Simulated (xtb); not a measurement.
**One shape, several levels: C2H9NSi (SiH2Me(NHMe))**

Aim: a comparison of 3 runs (GFN-FF, GFN2-xTB, GFN1-xTB) of C2H9NSi (SiH2Me(NHMe)). 

The calculation is run with xtb 6.7.1.

## 1. The system as given

The species is C2H9NSi (13 atoms), meant as a singlet with charge 0. SMILES: `[H][Si]([H])(C)NC`. Geometry: relaxed at GFN2-xTB. This is one conformer, not always the lowest.

Bond lengths: Si1–C4 1.892 Å, Si1–N8 1.718 Å, N8–C9 1.442 Å, Si1–H2 1.468 Å, Si1–H3 1.477 Å, C4–H5 1.085 Å, C4–H6 1.085 Å, C4–H7 1.086 Å, N8–H10 1.009 Å, C9–H11 1.096 Å, C9–H12 1.087 Å, C9–H13 1.092 Å. Some angles: C4–Si1–N8 106.0°, Si1–N8–C9 123.1°, Si1–C4–H5 110.1°, Si1–C4–H6 111.6°, Si1–C4–H7 112.0°, H2–Si1–C4 112.1°, H2–Si1–N8 106.0°, H3–Si1–C4 109.1°, H3–Si1–N8 115.2°, Si1–N8–H10 118.5°.

## 2. Energy and forces at GFN-FF (run 1)

.CHRG reads:

```
0
```

.UHF reads:

```
0
```

coord reads:

```
$coord
      1.082737480366      1.097590727705      0.549891405005  si
      1.366309782627      0.990575537268      3.307020718095  h
      3.627574960615      1.162616203654     -0.594394455240  h
     -0.749692148162      3.982068684334     -0.503252964249  c
      0.199441695193      5.686015833648      0.126139218819  h
     -2.645333115557      4.000550205833      0.278602322554  h
     -0.912000725006      4.087534299349     -2.545914624141  h
     -0.734593236426     -1.466692034367     -0.265771082167  n
      0.002381054917     -4.038458111893      0.248272218253  c
     -1.831465868204     -1.347922747434     -1.820845607383  h
      1.209821562247     -4.833465892523     -1.235124995055  h
      1.050914492427     -4.082696600470      2.014825994076  h
     -1.666095935038     -5.237697207842      0.440532954173  h
$end
```

Started as:

```console
$ xtb coord --gfnff --grad --parallel 1 > run.log 2> xtb.err
```

Output:

```text
* xtb version 6.7.1
[...]
         ::                     SUMMARY                     ::
         :::::::::::::::::::::::::::::::::::::::::::::::::::::
         :: total energy              -1.666880108797 Eh    ::
         :: gradient norm              0.049702873551 Eh/a0 ::
         ::.................................................::
         :: bond energy               -1.742433589030 Eh    ::
         :: angle energy               0.019411327993 Eh    ::
         :: torsion energy             0.003873478696 Eh    ::
         :: repulsion energy           0.076450822505 Eh    ::
         :: electrostat energy        -0.018712396208 Eh    ::
         :: dispersion energy         -0.005543041471 Eh    ::
         :: HB energy                  0.000000000000 Eh    ::
         :: XB energy                  0.000000000000 Eh    ::
         :: bonded atm energy          0.000073288717 Eh    ::
         :: external energy            0.000000000000 Eh    ::
         :: add. restraining           0.000000000000 Eh    ::
         :: total charge              -0.000000000000 e     ::
[...]
molecular dipole:
                 x           y           z       tot (Debye)
 q only:        0.087       0.095      -0.074       0.378
           -------------------------------------------------
          | TOTAL ENERGY               -1.666880108797 Eh   |
          | GRADIENT NORM               0.049702873551 Eh/α |
           -------------------------------------------------
########################################################################
[WARNING] Runtime exception occurred
-1- gfnff_setup: Could not read topology file.
########################################################################
[...]
```

Standard error:

```text
normal termination of xtb
```

Wall time 0.04 s (1 thread of AMD EPYC 7R43 (Zen 3), shared host).

## 3. Energy and forces at GFN2-xTB (run 2)

struc.xyz reads:

```xyz
13
C2H9NSi
Si     0.572960     0.580820     0.290990
H      0.723020     0.524190     1.750000
H      1.919630     0.615230    -0.314540
C     -0.396720     2.107220    -0.266310
H      0.105540     3.008910     0.066750
H     -1.399850     2.117000     0.147430
H     -0.482610     2.163030    -1.347240
N     -0.388730    -0.776140    -0.140640
C      0.001260    -2.137060     0.131380
H     -0.969170    -0.713290    -0.963550
H      0.640210    -2.557760    -0.653600
H      0.556120    -2.160470     1.066200
H     -0.881660    -2.771670     0.233120
```

Started as:

```console
$ xtb struc.xyz --gfn 2 --grad --json -P 1 > xtb.out
```

Output (excerpt; [...] marks lines left out):

```text
* xtb version 6.7.1
[...]
          :  # basis functions                  31          :
[...]
          :  # electrons                        26          :
[...]
          :  Hamiltonian                  GFN2-xTB          :
[...]
          :  net charge                          0          :
          :  unpaired electrons                  0          :
[...]
   *** convergence criteria satisfied after 12 iterations ***
[...]
         ::                     SUMMARY                     ::
         :::::::::::::::::::::::::::::::::::::::::::::::::::::
         :: total energy             -13.530699326338 Eh    ::
         :: gradient norm              0.000232174336 Eh/a0 ::
         :: HOMO-LUMO gap              5.684082994829 eV    ::
         ::.................................................::
         :: SCC energy               -13.710757689901 Eh    ::
         :: -> isotropic ES            0.023352185425 Eh    ::
         :: -> anisotropic ES          0.007298578357 Eh    ::
         :: -> anisotropic XC          0.005012909179 Eh    ::
         :: -> dispersion             -0.006631001829 Eh    ::
         :: repulsion energy           0.180058363563 Eh    ::
         :: add. restraining           0.000000000000 Eh    ::
         :: total charge               0.000000000000 e     ::
         :::::::::::::::::::::::::::::::::::::::::::::::::::::
[...]
        13        2.0000           -0.3637459              -9.8980 (HOMO)
        14                         -0.1548597              -4.2139 (LUMO)
[...]
molecular dipole:
                 x           y           z       tot (Debye)
 q only:        0.076      -0.313      -0.063
   full:       -0.097      -0.262      -0.327       1.094
molecular quadrupole (traceless):
[...]
          | TOTAL ENERGY              -13.530699326338 Eh   |
          | GRADIENT NORM               0.000232174336 Eh/α |
          | HOMO-LUMO GAP               5.684082994829 eV   |
           -------------------------------------------------
[...]
```

Standard error:

```text
normal termination of xtb
```

Run time: 0.055 s. Hardware: 1 thread of AMD EPYC 7R43 (Zen 3), shared host.

## 4. Energy and gradient at GFN1-xTB (run 3)

struc.xyz reads:

```xyz
13

Si     0.57296     0.58082     0.29099
H      0.72302     0.52419     1.75000
H      1.91963     0.61523    -0.31454
C     -0.39672     2.10722    -0.26631
H      0.10554     3.00891     0.06675
H     -1.39985     2.11700     0.14743
H     -0.48261     2.16303    -1.34724
N     -0.38873    -0.77614    -0.14064
C      0.00126    -2.13706     0.13138
H     -0.96917    -0.71329    -0.96355
H      0.64021    -2.55776    -0.65360
H      0.55612    -2.16047     1.06620
H     -0.88166    -2.77167     0.23312
```

Started as:

```console
$ xtb struc.xyz --json --gfn 1 --grad > xtb.out 2> xtb.err
```

Output:

```text
* xtb version 6.7.1
[...]
          :  # basis functions                  40          :
[...]
          :  # electrons                        26          :
[...]
          :  Hamiltonian                  GFN1-xTB          :
[...]
          :  net charge                          0          :
          :  unpaired electrons                  0          :
[...]
   *** convergence criteria satisfied after 9 iterations ***
[...]
         ::                     SUMMARY                     ::
         :::::::::::::::::::::::::::::::::::::::::::::::::::::
         :: total energy             -14.165821448292 Eh    ::
         :: gradient norm              0.034771252316 Eh/a0 ::
         :: HOMO-LUMO gap              6.160905686692 eV    ::
         ::.................................................::
         :: SCC energy               -14.336965785024 Eh    ::
         :: -> electrostatic           0.018162632705 Eh    ::
         :: repulsion energy           0.175068496335 Eh    ::
         :: dispersion energy         -0.003924159603 Eh    ::
         :: halogen bond corr.         0.000000000000 Eh    ::
         :: add. restraining           0.000000000000 Eh    ::
         :: total charge              -0.000000000000 e     ::
         :::::::::::::::::::::::::::::::::::::::::::::::::::::
[...]
        13        2.0000           -0.3988134             -10.8523 (HOMO)
        14                         -0.1724043              -4.6914 (LUMO)
[...]
     #   Z sym  total        # sym  WBO       # sym  WBO       # sym  WBO
 ---------------------------------------------------------------------------
     1  14 Si   4.487 --     8 N    1.313     4 C    1.061     2 H    0.938
                             3 H    0.933
     2   1 H    0.989 --     1 Si   0.938
     3   1 H    0.990 --     1 Si   0.933
     4   6 C    3.948 --     1 Si   1.061     5 H    0.944     7 H    0.942
                             6 H    0.942
     5   1 H    0.999 --     4 C    0.944
     6   1 H    0.999 --     4 C    0.942
     7   1 H    0.999 --     4 C    0.942
     8   7 N    3.251 --     1 Si   1.313     9 C    0.963    10 H    0.915
     9   6 C    3.975 --    13 H    0.987    11 H    0.986    12 H    0.983
                             8 N    0.963
    10   1 H    0.962 --     8 N    0.915
[...]
          | TOTAL ENERGY              -14.165821448292 Eh   |
          | GRADIENT NORM               0.034771252316 Eh/α |
          | HOMO-LUMO GAP               6.160905686692 eV   |
           -------------------------------------------------
[...]
```

Standard error:

```text
normal termination of xtb
```

Run time: 0.072 s. Hardware: 1 thread of AMD EPYC 7R43 (Zen 3), shared host.

## 5. The series

```csv
run,level,energy (Eh),dipole moment (D),dispersion energy (kJ/mol),largest force (eV/Å),wall time
1,GFN-FF,-1.666880,0.38,-14.55,1.719,0.04 s
2,GFN2-xTB,-13.530699,1.09,-17.41,0.006,0.055 s
3,GFN1-xTB,-14.165821,1.69,-10.30,0.959,0.072 s
```

## 6. Outcome

```
                       quantity          value
            run 3: total energy   -14.16582 Eh
           run 3: dipole moment         1.69 D
             run 3: HOMO energy      -10.85 eV
             run 3: LUMO energy       -4.69 eV
           run 3: HOMO–LUMO gap        6.16 eV
       run 3: dispersion energy  -10.30 kJ/mol
run 3: largest force on an atom     0.959 eV/Å
```

**Reading.** The dipole moment runs from 0.38 D (GFN-FF) to 1.69 D (GFN1-xTB). All runs together took 0.17 s, the longest 0.072 s.
